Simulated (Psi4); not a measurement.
# InCl3 (SMILES [Cl][In]([Cl])[Cl]): wB97X-D/def2-TZVPD (density fitting, core potential, sweep point 4)

What is the vertical ionisation energy of InCl3 at wB97X-D/def2-TZVPD (density fitting, core potential, sweep point 4)? 

Program for the calculation: Psi4 1.11.

**1. The system as given**

InCl3 has 4 atoms, charge 0, and is taken as a singlet. SMILES: `[Cl][In]([Cl])[Cl]`. The shape is that of a PBE0-D4/def2-TZVP optimisation.

Bond lengths: Cl1–In2 2.293 Å, In2–Cl3 2.293 Å, In2–Cl4 2.293 Å. Angles: Cl1–In2–Cl3 120.0°, Cl1–In2–Cl4 120.0°, Cl3–In2–Cl4 120.0°.

**2. A single-point energy at wB97X-D/def2-TZVPD (density fitting, core potential, sweep point 4)**

job.inp reads:

```
memory 1600 mb

molecule {
  0 1
  Cl    -0.202900     0.521500     2.213600
  In     0.014400    -0.014800    -0.005300
  Cl     1.015900    -1.985200    -0.615300
  Cl    -0.772000     1.418300    -1.613200
  symmetry c1
}

set {
  puream               true
  scf_type             df
  dft_radial_points    99
  dft_spherical_points 590
}

energy("wb97x-d/def2-TZVPD")
```

The run is started by

```sh
$ psi4 -n 1 job.inp job.out
```

job.out:

```text
[...]
    !!!  WARNING: ECP capability is in beta. Please check occupations closely.  !!!
[...]
  Running in c1 symmetry.
[...]
  Nuclear repulsion =  362.685155561282500
[...]
  Multiplicity = 1
[...]
  Nalpha       = 36
  Nbeta        = 36
[...]
    Number of basis functions: 194
[...]
   @DF-RKS iter   1: -1570.84185746075673   -1.09951e+00   3.43472e-03 ADIIS/DIIS
[...]
   @DF-RKS iter   7: -1570.98727445799159   -1.86363e-07   7.42882e-07 DIIS
[...]
    Orbital Energies [Eh]
    ---------------------
    Doubly Occupied:
       1A   -101.705693     2A   -101.705690     3A   -101.705678
       4A     -9.591191     5A     -9.591182     6A     -9.591171
       7A     -7.335425     8A     -7.335413     9A     -7.335411
      10A     -7.330339    11A     -7.330329    12A     -7.330328
      13A     -7.329702    14A     -7.329692    15A     -7.329691
      16A     -4.858305    17A     -3.262617    18A     -3.252419
      19A     -3.252417    20A     -0.964097    21A     -0.961878
      22A     -0.961873    23A     -0.931970    24A     -0.931968
      25A     -0.902192    26A     -0.884915    27A     -0.884894
      28A     -0.556226    29A     -0.470099    30A     -0.470077
      31A     -0.444432    32A     -0.423609    33A     -0.423590
      34A     -0.420155    35A     -0.420154    36A     -0.418527
[...]
  @DF-RKS Final Energy: -1570.98727445799159
   => Energetics <=
    Nuclear Repulsion Energy =            362.6851555612824995
    One-Electron Energy =               -2965.0462655797928164
    Two-Electron Energy =                1105.0221512486632491
    DFT Exchange-Correlation Energy =     -73.6472164216026357
    Empirical Dispersion Energy =          -0.0010992665418291
    VV10 Nonlocal Energy =                  0.0000000000000000
    Total Energy =                      -1570.9872744579915889
[...]
 Multipole Moments:
 ------------------------------------------------------------------------------------
     Multipole            Electronic (a.u.)      Nuclear  (a.u.)        Total (a.u.)
 ------------------------------------------------------------------------------------
 L = 1.  Multiply by 2.5417464519 to convert [e a0] to [Debye]
 Dipole X            :          0.0243156           -0.0230560            0.0012596
 Dipole Y            :          0.0109606           -0.0104800            0.0004806
 Dipole Z            :         -0.0114438            0.0104800           -0.0009638
 Magnitude           :                                                    0.0016573
[...]
```

Run time: 26 s. Hardware: 1 thread of AMD EPYC 7R43 (Zen 3), shared host; peak memory 1.2 GiB.

**3. The doublet cation**

calc.dat reads:

```
memory 1.6 GB

molecule m {
  1 2
  Cl    -0.202900     0.521500     2.213600
  In     0.014400    -0.014800    -0.005300
  Cl     1.015900    -1.985200    -0.615300
  Cl    -0.772000     1.418300    -1.613200
  units angstrom
  symmetry c1
}

set {
  basis                def2-TZVPD
  reference            uks
  puream               true
  scf_type             df
  dft_radial_points    99
  dft_spherical_points 590
  maxiter              100
}

energy_value, wavefunction = energy('wb97x-d', return_wfn=True)
print_variables()
```

The run is started by

```sh
$ psi4 -n 1 calc.dat calc.out
```

calc.out:

```text
[...]
    !!!  WARNING: ECP capability is in beta. Please check occupations closely.  !!!
[...]
  Running in c1 symmetry.
[...]
  Nuclear repulsion =  362.685155561282500
[...]
  Multiplicity = 2
[...]
  Nalpha       = 36
  Nbeta        = 35
[...]
    Number of basis functions: 194
[...]
   @DF-UKS iter   1: -1570.46335399165855   -7.21010e-01   2.89160e-03 DIIS/ADIIS
[...]
   @DF-UKS iter  17: -1570.55272131325682    4.50209e-08   5.84432e-07 DIIS
[...]
   @S^2 Observed:                7.562324499E-01
[...]
    Orbital Energies [Eh]
    ---------------------
    Alpha Occupied:
       1A   -101.939696     2A   -101.937583     3A   -101.936784
       4A     -9.822854     5A     -9.820764     6A     -9.819977
       7A     -7.567849     8A     -7.565546     9A     -7.565343
      10A     -7.564677    11A     -7.563335    12A     -7.562579
      13A     -7.559824    14A     -7.557790    15A     -7.557022
      16A     -5.061847    17A     -3.465540    18A     -3.456497
      19A     -3.456441    20A     -1.178283    21A     -1.176081
      22A     -1.175292    23A     -1.135210    24A     -1.135151
      25A     -1.113815    26A     -1.099858    27A     -1.099109
      28A     -0.763478    29A     -0.684831    30A     -0.684813
      31A     -0.651618    32A     -0.648780    33A     -0.644046
      34A     -0.643693    35A     -0.633840    36A     -0.632439
[...]
  @DF-UKS Final Energy: -1570.55272131325682
   => Energetics <=
    Nuclear Repulsion Energy =            362.6851555612824995
    One-Electron Energy =               -2949.3842390156710280
    Two-Electron Energy =                1089.6066793108764159
    DFT Exchange-Correlation Energy =     -73.4592179032029264
    Empirical Dispersion Energy =          -0.0010992665418291
    VV10 Nonlocal Energy =                  0.0000000000000000
    Total Energy =                      -1570.5527213132568249
[...]
 Multipole Moments:
 ------------------------------------------------------------------------------------
     Multipole            Electronic (a.u.)      Nuclear  (a.u.)        Total (a.u.)
 ------------------------------------------------------------------------------------
 L = 1.  Multiply by 2.5417464519 to convert [e a0] to [Debye]
 Dipole X            :          0.0159345           -0.0230560           -0.0071215
 Dipole Y            :          0.0246403           -0.0104800            0.0141603
 Dipole Z            :         -0.0371055            0.0104800           -0.0266255
 Magnitude           :                                                    0.0309862
[...]
```

Run time: 78 s. Hardware: 1 thread of AMD EPYC 7R43 (Zen 3), shared host; peak memory 1.2 GiB.

**4. Summary of results**

Level: wB97X-D/def2-TZVPD (density fitting, core potential, sweep point 4).

| quantity | value |
| --- | --- |
| singlet InCl3: total energy | -1570.98727 Eh |
| singlet InCl3: dipole moment | 0.00 D |
| singlet InCl3: HOMO energy | -11.39 eV |
| singlet InCl3: LUMO energy | -1.32 eV |
| singlet InCl3: HOMO–LUMO gap | 10.07 eV |
| singlet InCl3: dispersion energy | -2.89 kJ/mol |
| doublet cation: total energy | -1570.55272 Eh |
| doublet cation: HOMO energy (highest over α and β) | -16.00 eV |
| doublet cation: LUMO energy (lowest over α and β) | -12.28 eV |
| doublet cation: dispersion energy | -2.89 kJ/mol |
| doublet cation: ⟨S²⟩ | 0.756 |
| vertical ionisation energy (to the doublet cation) | 11.825 eV |

**Reading.** Removing an electron at fixed nuclei costs 11.82 eV (1141 kJ/mol). The negative HOMO energy of the first species, 11.39 eV, lies 0.44 eV below that difference.
